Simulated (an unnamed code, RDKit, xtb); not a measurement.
# Isomers of C2H8FNSi2, a sample narrowed down

A sample of isomers of C2H8FNSi2 is drawn. Aim: find which of them has the lowest free energy at 298.15 K, then its properties. The sample is small against all isomers, and the most stable one of this formula need not be in it.

Plan: many cheap relaxations first (GFN2-xTB), then density-functional screening, relaxation at PBE-D3(BJ)/def2-SVP, vibrations (at GFN2-xTB) and a final energy. The numbers are computed, not measured.

## (1) Drawing up candidates

Isomers were taken from a list of plausible structures; this is a sample, not all of them. That gives 3 candidates.

| label | SMILES | spin |
| --- | --- | --- |
| c047 | C=CN([SiH3])[SiH2]F | singlet |
| c063 | C=C[SiH2]N[SiH2]F | singlet |
| c582 | C=C[Si@@H](F)N[SiH3] | singlet |

Candidates are built by distance geometry, with a force field where one applies, in up to four conformers (letters a to d).

## (2) Cheap relaxation of all starts

All 11 starts are relaxed the same way. One of them, c063d (taken from a list of positional isomers, embedded by distance geometry and MMFF94), in full:

start.xyz

```xyz
14
c063d
C     -1.432198    -1.089377    -2.614673
C     -0.237250    -1.062312    -2.106141
F     -2.100589    -0.724247     2.584531
N     -0.901913     0.203100     0.456138
Si     0.336078    -0.038657    -0.667435
Si    -1.042291    -1.086497     1.468631
H     -2.249225    -0.471520    -2.231535
H     -1.695907    -1.680356    -3.452952
H      0.562381    -1.656515    -2.508249
H      1.531221    -0.628363     0.018956
H      0.715528     1.313147    -1.137328
H     -0.661780     0.994712     1.023721
H      0.215363    -1.403217     2.146190
H     -1.564374    -2.319426     0.692426
```

The run is started by

```console
xtb start.xyz --gfn 2 --opt
```

The program printed, shortened:

```text
* xtb version 6.7.1
[...]
          :  # basis functions                  44          :
[...]
          :  # electrons                        36          :
[...]
          :  Hamiltonian                  GFN2-xTB          :
[...]
          :  net charge                          0          :
          :  unpaired electrons                  0          :
[...]
   *** convergence criteria satisfied after 14 iterations ***
[...]
   *** GEOMETRY OPTIMIZATION CONVERGED AFTER 38 ITERATIONS ***
[...]
   *** convergence criteria satisfied after 3 iterations ***
[...]
         ::                     SUMMARY                     ::
         :::::::::::::::::::::::::::::::::::::::::::::::::::::
         :: total energy             -19.546900854188 Eh    ::
         :: gradient norm              0.000455020537 Eh/a0 ::
         :: HOMO-LUMO gap              4.017162949854 eV    ::
         ::.................................................::
         :: SCC energy               -19.764670391898 Eh    ::
         :: -> isotropic ES            0.052263237125 Eh    ::
         :: -> anisotropic ES          0.003845235960 Eh    ::
         :: -> anisotropic XC          0.006245675101 Eh    ::
         :: -> dispersion             -0.010095255139 Eh    ::
         :: repulsion energy           0.217769537711 Eh    ::
         :: add. restraining           0.000000000000 Eh    ::
         :: total charge              -0.000000000000 e     ::
         :::::::::::::::::::::::::::::::::::::::::::::::::::::
[...]
        18        2.0000           -0.3793871             -10.3236 (HOMO)
        19                         -0.2317591              -6.3065 (LUMO)
[...]
     #   Z          covCN         q      C6AA      α(0)
     1   6 C        2.849    -0.076    29.887     8.960
     2   6 C        2.783    -0.136    31.464     9.188
     3   9 F        0.705    -0.295    12.281     4.138
     4   7 N        2.501    -0.441    31.590     8.347
     5  14 Si       3.635     0.488    97.950    18.983
     6  14 Si       3.454     0.560   101.259    19.597
     7   1 H        0.926     0.035     2.520     2.482
     8   1 H        0.926     0.035     2.512     2.479
     9   1 H        0.925     0.025     2.662     2.551
    10   1 H        0.918    -0.101     5.584     3.696
    11   1 H        0.917    -0.094     5.344     3.615
    12   1 H        0.862     0.161     1.325     1.803
    13   1 H        0.920    -0.080     4.920     3.469
    14   1 H        0.921    -0.082     4.986     3.492
[...]
     #   Z sym  total        # sym  WBO       # sym  WBO       # sym  WBO
 ---------------------------------------------------------------------------
     1   6 C    3.992 --     2 C    1.995     7 H    0.977     8 H    0.974
     2   6 C    3.972 --     1 C    1.995     9 H    0.977     5 Si   0.897
     3   9 F    1.153 --     6 Si   1.056
     4   7 N    3.293 --     6 Si   1.110     5 Si   1.024    12 H    0.959
     5  14 Si   3.748 --     4 N    1.024     2 C    0.897    10 H    0.884
                            11 H    0.880
     6  14 Si   3.958 --     4 N    1.110     3 F    1.056    14 H    0.885
                            13 H    0.884
     7   1 H    0.999 --     1 C    0.977
     8   1 H    0.999 --     1 C    0.974
     9   1 H    0.999 --     2 C    0.977
    10   1 H    0.990 --     5 Si   0.884
    11   1 H    0.991 --     5 Si   0.880
[...]
molecular dipole:
                 x           y           z       tot (Debye)
 q only:        0.632      -0.073      -0.411
   full:        0.479      -0.112      -0.563       1.900
molecular quadrupole (traceless):
[...]
          | TOTAL ENERGY              -19.546900854188 Eh   |
          | GRADIENT NORM               0.000455020537 Eh/α |
          | HOMO-LUMO GAP               4.017162949854 eV   |
           -------------------------------------------------
[...]
```

## (3) What the search left

11 of the 11 relaxations converged. 11 distinct structures remain:

| label | start | SMILES after | spin | energy (kcal/mol) |
| --- | --- | --- | --- | --- |
| c047b | drawn | C=CN([SiH3])[SiH2]F | singlet | 0.0 |
| c047c | drawn | C=CN([SiH3])[SiH2]F | singlet | 1.2 |
| c047a | drawn | C=CN([SiH3])[SiH2]F | singlet | 3.0 |
| c063d | drawn | C=C[SiH2]N[SiH2]F | singlet | 13.9 |
| c063a | drawn | C=C[SiH2]N[SiH2]F | singlet | 14.3 |
| c063c | drawn | C=C[SiH2]N[SiH2]F | singlet | 14.5 |
| c063b | drawn | C=C[SiH2]N[SiH2]F | singlet | 14.5 |
| c582a | drawn | C=C[Si@@H](F)N[SiH3] | singlet | 16.2 |
| c582b | drawn | C=C[Si@@H](F)N[SiH3] | singlet | 16.3 |
| c582c | drawn | C=C[Si@@H](F)N[SiH3] | singlet | 16.3 |
| c582d | drawn | C=C[Si@@H](F)N[SiH3] | singlet | 16.4 |

## (4) Screening with a density functional

A choice of the minima (the low ones first, few conformers of a pattern, up to a cap) and the lowest that fell apart get a single point at r2SCAN-D4/def2-SVP on the tight-binding geometry, and one at HF/STO-3G for comparison. The lowest singlets are also tried as triplets at the same geometry (label ending in t). Within 40 kcal/mol but not screened, among others: c047a, c063c, c063b, c582c, c582d. The first, c047b:

input.yaml

```yaml
crystal:
  periodic: [false, false, false]
  atoms:
    - {symbol: C, position_ang: [-1.854315, -1.851795, 0.675044]}
    - {symbol: C, position_ang: [-0.594703, -1.724567, 0.284815]}
    - {symbol: F, position_ang: [1.956875, 0.068430, -2.149791]}
    - {symbol: N, position_ang: [-0.093506, -0.819122, -0.640674]}
    - {symbol: Si, position_ang: [-1.178488, 0.355335, -1.374652]}
    - {symbol: Si, position_ang: [1.609084, -0.933695, -0.947741]}
    - {symbol: H, position_ang: [-2.647375, -1.235482, 0.292649]}
    - {symbol: H, position_ang: [-2.123680, -2.596123, 1.402363]}
    - {symbol: H, position_ang: [0.158399, -2.379026, 0.707089]}
    - {symbol: H, position_ang: [-1.779349, 1.141847, -0.293517]}
    - {symbol: H, position_ang: [-0.367850, 1.195227, -2.242313]}
    - {symbol: H, position_ang: [-2.190403, -0.380254, -2.138050]}
    - {symbol: H, position_ang: [2.390382, -0.456660, 0.184673]}
    - {symbol: H, position_ang: [1.956505, -2.257846, -1.441052]}
basis:
  gaussian:
    orbitals: def2-SVP
hamiltonian:
  xc: r2scan
  dispersion: d4
scf:
  lower_state_search: "off"
output: {orbitals: {seedname: orbitals}}
```

The run is started by

```console
dft run input.yaml --threads 2 --pin off --max-ram 5220MiB --events-out events.jsonl --progress --plain --runs-dir runs
```

The program printed, shortened:

```text
Warning: RAYON_NUM_THREADS=2 ignored (pool sized by the plan → 2); use --threads N
Functional definition: r2SCAN
  name "r2SCAN"
[...]
1492 factors; their error is unknown
[...]
mean field -22153.55551554 eV, -814.1281489768 hartree, gradient 6.9e-6 eV, S^2 0.000000; 0 other end points of the search recorded, 0 dependent functions left out
reference -22153.55552703 eV, -814.1281493993 hartree; 32, 32 occupied and 100, 100 virtual orbitals, 1492 factors
Total energy: -22153.64867621 eV, -814.1315725682 hartree
Checks for a lower state left out: stability, starts, cluster_reference, orbital_swaps, neighbouring_geometries, increment
```

Run time: 5.7 s. Hardware: 2 threads of Intel Xeon at 2.50GHz (Skylake/Cascade Lake), shared host; peak memory 0.17 GiB.

Relative energies in kcal/mol, each column from its lowest structure that stays in one piece:

| label | SMILES | spin | GFN2-xTB | HF/STO-3G | r2SCAN-D4/def2-SVP |
| --- | --- | --- | --- | --- | --- |
| c582b | C=C[Si@@H](F)N[SiH3] | singlet | 16.3 | 0.0 | 0.0 |
| c582a | C=C[Si@@H](F)N[SiH3] | singlet | 16.2 | 0.0 | 0.1 |
| c063d | C=C[SiH2]N[SiH2]F | singlet | 13.9 | 3.0 | 3.3 |
| c063a | C=C[SiH2]N[SiH2]F | singlet | 14.3 | 3.1 | 3.8 |
| c047c | C=CN([SiH3])[SiH2]F | singlet | 1.2 | 5.6 | 10.1 |
| c047b | C=CN([SiH3])[SiH2]F | singlet | 0.0 | 7.4 | 12.0 |
| c582bt | C=C[Si@@H](F)N[SiH3] | triplet | – | – | 95.2 |
| c063dt | C=C[SiH2]N[SiH2]F | triplet | – | – | 98.8 |

Measured from c582b, GFN2-xTB misplaces c047b by 28 kcal/mol against r2SCAN-D4/def2-SVP, so minima dropped on its energies alone could hide the lowest isomer.

## (5) Third filter: density-functional geometries

3 candidates are relaxed at PBE-D3(BJ)/def2-SVP (chosen among the lowest in one piece, one conformer a pattern). The first, c582b:

input.yaml

```yaml
crystal:
  periodic: [false, false, false]
  atoms:
    - {symbol: C, position_ang: [-1.161359, -3.389632, 2.289375]}
    - {symbol: C, position_ang: [-0.242513, -2.689077, 1.643912]}
    - {symbol: F, position_ang: [-1.914458, -2.434333, -0.630696]}
    - {symbol: N, position_ang: [-0.035941, -0.498629, -0.294146]}
    - {symbol: Si, position_ang: [-0.389875, -2.177539, -0.154119]}
    - {symbol: Si, position_ang: [-0.183808, 0.497300, -1.708246]}
    - {symbol: H, position_ang: [-1.053619, -3.680759, 3.323766]}
    - {symbol: H, position_ang: [-2.072362, -3.699743, 1.803837]}
    - {symbol: H, position_ang: [0.657973, -2.405612, 2.175065]}
    - {symbol: H, position_ang: [0.390580, -2.962704, -1.098259]}
    - {symbol: H, position_ang: [0.145546, -0.011111, 0.566965]}
    - {symbol: H, position_ang: [-1.584643, 0.669959, -2.097447]}
    - {symbol: H, position_ang: [0.561406, -0.159350, -2.782112]}
    - {symbol: H, position_ang: [0.414936, 1.777416, -1.325855]}
basis:
  gaussian:
    orbitals: def2-SVP
hamiltonian:
  xc: {name: PBE}
  dispersion: d3bj
scf:
  lower_state_search: off
relax:
  f_tol: 0.006
```

The run is started by

```console
dft run input.yaml --threads 2 --pin off --max-ram 5220MiB --events-out events.jsonl --progress --plain --runs-dir runs
```

The program printed, shortened:

```text
Warning: RAYON_NUM_THREADS=2 ignored (pool sized by the plan → 2); use --threads N
[...]
Functional definition: PBE
  name "PBE"
[...]
1492 factors; their error is unknown
[...]
mean field -22142.93964332 eV, -813.7380228685 hartree, gradient 4.7e-6 eV, S^2 0.000000; 0 other end points of the search recorded, 0 dependent functions left out
[...]
reference -22142.93968585 eV, -813.7380244315 hartree; 32, 32 occupied and 100, 100 virtual orbitals, 1492 factors
relax step   1: F+E_penalty+E_count = -22143.27168275 eV  Δ(F+E_penalty+E_count) = +0.000e0 eV  max|allowed force component| = 1.212e0 eV/Å  Δτ_max = 0.0000 Å  (19 SCF iters, accepted)
[...]
relax step   5: F+E_penalty+E_count = -22143.50684222 eV  Δ(F+E_penalty+E_count) = -1.446e-2 eV  max|allowed force component| = 3.451e-1 eV/Å  Δτ_max = 0.1993 Å  (19 SCF iters, accepted)
[...]
Atom 5 at    -0.070914     0.527012    -1.693465 Å, force    -0.000840    -0.001382     0.002532 eV/Å
Atom 6 at    -0.849127    -3.724129     3.376374 Å, force    -0.000127     0.001591    -0.000018 eV/Å
Atom 7 at    -2.003983    -3.745846     1.894963 Å, force     0.000926     0.000686     0.001635 eV/Å
Atom 8 at     0.793874    -2.399779     2.086053 Å, force    -0.000181    -0.000742    -0.000812 eV/Å
Atom 9 at     0.431734    -2.748623    -1.171785 Å, force     0.000022     0.000245    -0.000279 eV/Å
Atom 10 at    -0.781289     0.053683     0.544118 Å, force     0.001086    -0.000871    -0.002311 eV/Å
Atom 11 at    -1.287817     1.217197    -2.254621 Å, force     0.001110    -0.000787     0.000372 eV/Å
Atom 12 at     0.490936    -0.402767    -2.729874 Å, force     0.000140     0.000487     0.000264 eV/Å
Atom 13 at     0.940452     1.593422    -1.363157 Å, force    -0.000819    -0.000860     0.000114 eV/Å
Dipole moment:     0.151236     0.159008     0.335653 e Å
Checks for a lower state left out: stability, starts, cluster_reference, orbital_swaps, neighbouring_geometries, increment
```

Wall time 76 s (2 threads of Intel Xeon at 2.50GHz (Skylake/Cascade Lake), shared host); peak memory 0.18 GiB.

Energy change by step (eV): 0.0000, -0.1745, -0.2035, -0.2207, -0.2352, -0.2412, -0.2566, -0.2608, -0.2606, -0.2635, -0.2642, -0.2645, -0.2642, -0.2646, -0.2646, -0.2647, -0.2647, -0.2647.

After the run. Bond lengths: C1–C2 1.349 Å, C2–Si5 1.866 Å, F3–Si5 1.650 Å, N4–Si5 1.736 Å, N4–Si6 1.759 Å, C1–H7 1.104 Å, C1–H8 1.104 Å, C2–H9 1.106 Å, Si5–H10 1.496 Å, N4–H11 1.026 Å, Si6–H12 1.507 Å, Si6–H13 1.501 Å, Si6–H14 1.506 Å. Some angles: C1–C2–Si5 122.2°, C2–Si5–F3 105.5°, C2–Si5–N4 109.9°, F3–Si5–N4 112.2°, Si5–N4–Si6 128.6°, C1–C2–H9 118.9°, Si5–C2–H9 119.0°, C2–C1–H7 122.3°, C2–C1–H8 121.0°, C2–Si5–H10 115.3°.

## (6) Ranking at PBE-D3(BJ)/def2-SVP

| label | spin | r2SCAN-D4/def2-SVP (kcal/mol) | PBE-D3(BJ)/def2-SVP, relaxed (kcal/mol) | time |
| --- | --- | --- | --- | --- |
| c582b | singlet | 0.0 | 0.0 | 76 s |
| c063d | singlet | 3.3 | 0.4 | 2.3 min |
| c047c | singlet | 10.1 | 9.6 | 56 s |

c582b: Bond lengths: C1–C2 1.349 Å, C2–Si5 1.866 Å, F3–Si5 1.650 Å, N4–Si5 1.736 Å, N4–Si6 1.759 Å, C1–H7 1.104 Å, C1–H8 1.104 Å, C2–H9 1.106 Å, Si5–H10 1.496 Å, N4–H11 1.026 Å, Si6–H12 1.507 Å, Si6–H13 1.501 Å, Si6–H14 1.506 Å. Some angles: C1–C2–Si5 122.2°, C2–Si5–F3 105.5°, C2–Si5–N4 109.9°, F3–Si5–N4 112.2°, Si5–N4–Si6 128.6°, C1–C2–H9 118.9°, Si5–C2–H9 119.0°, C2–C1–H7 122.3°, C2–C1–H8 121.0°, C2–Si5–H10 115.3°.

c063d: Bond lengths: C1–C2 1.349 Å, C2–Si5 1.877 Å, N4–Si5 1.766 Å, F3–Si6 1.651 Å, N4–Si6 1.731 Å, C1–H7 1.104 Å, C1–H8 1.104 Å, C2–H9 1.107 Å, Si5–H10 1.505 Å, Si5–H11 1.506 Å, N4–H12 1.026 Å, Si6–H13 1.498 Å, Si6–H14 1.495 Å. Some angles: C1–C2–Si5 123.1°, C2–Si5–N4 112.2°, Si5–N4–Si6 128.1°, F3–Si6–N4 111.8°, C1–C2–H9 118.5°, Si5–C2–H9 118.4°, C2–C1–H7 121.7°, C2–C1–H8 122.0°, C2–Si5–H10 110.2°, C2–Si5–H11 109.9°.

c047c: Bond lengths: C1–C2 1.350 Å, C2–N4 1.417 Å, N4–Si5 1.779 Å, F3–Si6 1.643 Å, N4–Si6 1.755 Å, C1–H7 1.101 Å, C1–H8 1.099 Å, C2–H9 1.107 Å, Si5–H10 1.499 Å, Si5–H11 1.504 Å, Si5–H12 1.504 Å, Si6–H13 1.495 Å, Si6–H14 1.495 Å. Some angles: C1–C2–N4 125.8°, C2–N4–Si5 117.5°, C2–N4–Si6 118.4°, Si5–N4–Si6 124.1°, F3–Si6–N4 112.1°, C1–C2–H9 119.7°, N4–C2–H9 114.6°, C2–C1–H7 122.2°, C2–C1–H8 119.9°, N4–Si5–H10 107.8°.

## (7) Vibrations and thermal terms

The lowest few in one piece go on as finalists. In this search the thermal terms come from GFN2-xTB at its own nearest minimum. The first, c582b:

start.xyz

```xyz
14
c582b
C     -1.043105    -3.423833     2.331847
C     -0.160016    -2.700473     1.613201
F     -1.998864    -2.774962    -0.497920
N     -0.430341    -0.452450    -0.277065
Si    -0.499677    -2.182265    -0.146628
Si    -0.070914     0.527012    -1.693465
H     -0.849127    -3.724129     3.376374
H     -2.003983    -3.745846     1.894963
H      0.793874    -2.399779     2.086053
H      0.431734    -2.748623    -1.171785
H     -0.781289     0.053683     0.544118
H     -1.287817     1.217197    -2.254621
H      0.490936    -0.402767    -2.729874
H      0.940452     1.593422    -1.363157
```

The run is started by

```console
xtb start.xyz --gfn 2 --ohess tight
```

The program printed, shortened:

```text
* xtb version 6.7.1
[...]
          :  # basis functions                  44          :
[...]
          :  # electrons                        36          :
[...]
          :  Hamiltonian                  GFN2-xTB          :
[...]
          :  net charge                          0          :
          :  unpaired electrons                  0          :
[...]
   *** convergence criteria satisfied after 14 iterations ***
[...]
   *** GEOMETRY OPTIMIZATION CONVERGED AFTER 24 ITERATIONS ***
[...]
   *** convergence criteria satisfied after 3 iterations ***
[...]
         ::                     SUMMARY                     ::
         :::::::::::::::::::::::::::::::::::::::::::::::::::::
         :: total energy             -19.543154878725 Eh    ::
         :: gradient norm              0.000695122845 Eh/a0 ::
         :: HOMO-LUMO gap              4.102517919388 eV    ::
         ::.................................................::
         :: SCC energy               -19.760946376538 Eh    ::
         :: -> isotropic ES            0.052055191515 Eh    ::
         :: -> anisotropic ES          0.004785791678 Eh    ::
         :: -> anisotropic XC          0.006334083292 Eh    ::
         :: -> dispersion             -0.009608630282 Eh    ::
         :: repulsion energy           0.217791497812 Eh    ::
         :: add. restraining           0.000000000000 Eh    ::
         :: total charge               0.000000000000 e     ::
         :::::::::::::::::::::::::::::::::::::::::::::::::::::
[...]
        18        2.0000           -0.3869456             -10.5293 (HOMO)
        19                         -0.2361808              -6.4268 (LUMO)
[...]
molecular dipole:
                 x           y           z       tot (Debye)
 q only:        0.569       0.302       0.068
   full:        0.533       0.201       0.436       1.824
molecular quadrupole (traceless):
[...]
          | TOTAL ENERGY              -19.543154878729 Eh   |
          | TOTAL ENTHALPY            -19.440034618570 Eh   |
          | TOTAL FREE ENERGY         -19.486504310080 Eh   |
          | GRADIENT NORM               0.000695129592 Eh/α |
[...]
```

## (8) Thermal terms of the finalists

As xtb prints them, at 298.15 K, with its own treatment of low modes:

| label | SMILES | spin | lowest mode (cm⁻¹) | zero-point (kcal/mol) | G − E (kcal/mol) |
| --- | --- | --- | --- | --- | --- |
| c582b | C=C[Si@@H](F)N[SiH3] | singlet | 31 | 57.8 | 35.5 |
| c063d | C=C[SiH2]N[SiH2]F | singlet | 16i | 58.1 | 36.1 |
| c047c | C=CN([SiH3])[SiH2]F | singlet | 37 | 57.2 | 35.7 |

c063d keeps an imaginary mode, a small one that points to a nearly free motion; the harmonic terms are rough for it.

## (9) Energies at the top level

Single points at CCSD(T)/def2-SVP + MP2/def2-TZVPP - MP2/def2-SVP on the refined geometries decide the order.

c582b, CCSD(T)/def2-SVP:

input.yaml

```yaml
crystal:
  periodic: [false, false, false]
  atoms:
    - {symbol: C, position_ang: [-1.043105, -3.423833, 2.331847]}
    - {symbol: C, position_ang: [-0.160016, -2.700473, 1.613201]}
    - {symbol: F, position_ang: [-1.998864, -2.774962, -0.497920]}
    - {symbol: "N", position_ang: [-0.430341, -0.452450, -0.277065]}
    - {symbol: Si, position_ang: [-0.499677, -2.182265, -0.146628]}
    - {symbol: Si, position_ang: [-0.070914, 0.527012, -1.693465]}
    - {symbol: H, position_ang: [-0.849127, -3.724129, 3.376374]}
    - {symbol: H, position_ang: [-2.003983, -3.745846, 1.894963]}
    - {symbol: H, position_ang: [0.793874, -2.399779, 2.086053]}
    - {symbol: H, position_ang: [0.431734, -2.748623, -1.171785]}
    - {symbol: H, position_ang: [-0.781289, 0.053683, 0.544118]}
    - {symbol: H, position_ang: [-1.287817, 1.217197, -2.254621]}
    - {symbol: H, position_ang: [0.490936, -0.402767, -2.729874]}
    - {symbol: H, position_ang: [0.940452, 1.593422, -1.363157]}
basis:
  gaussian:
    orbitals: def2-SVP
correlation:
  method: ccsd_t
  frozen_orbitals: {C: 1, "N": 1, F: 1, Si: 5, H: 0}
```

The run is started by

```console
dft run input.yaml --threads 2 --pin off --max-ram 5220MiB --events-out events.jsonl --progress --plain --runs-dir runs
```

The program printed, shortened:

```text
Warning: RAYON_NUM_THREADS=2 ignored (pool sized by the plan → 2); use --threads N
Functional definition: HF
  name "HF"
[...]
1307 factors; integrals over basis functions are off by at most 1.2e-3 eV
[...]
mean field -22092.50718048 eV, -811.8846640435 hartree, gradient 2.0e-6 eV, S^2 0.000000; 0 other end points of the search recorded, 0 dependent functions left out; unrestricted orbitals would lower it
14 core orbitals not correlated: weight in the atoms' cores, before any rotation towards them, 1.000 or more for the frozen orbitals, at most 0.000 for the correlated occupied ones
reference -22092.50718048 eV, -811.8846640435 hartree; 18, 18 occupied and 100, 100 virtual orbitals, 1307 factors
second order -22.12856067 eV of doubles, -0.00000000 eV of singles
cycle   1  -23.08144039 eV  change   -9.5e-1 eV  update   1.1e-1
[...]
cycle   9  -23.88224931 eV  change   -1.4e-5 eV  update   1.9e-5
perturbative correction -0.66255478 eV, -0.0243484392 hartree
Total energy: -22117.05198457 eV, -812.7866689567 hartree
```

Run time: 43 s. Hardware: 2 threads of Intel Xeon at 2.50GHz (Skylake/Cascade Lake), shared host; peak memory 0.86 GiB.

(Part 1 of 2 ends here.)
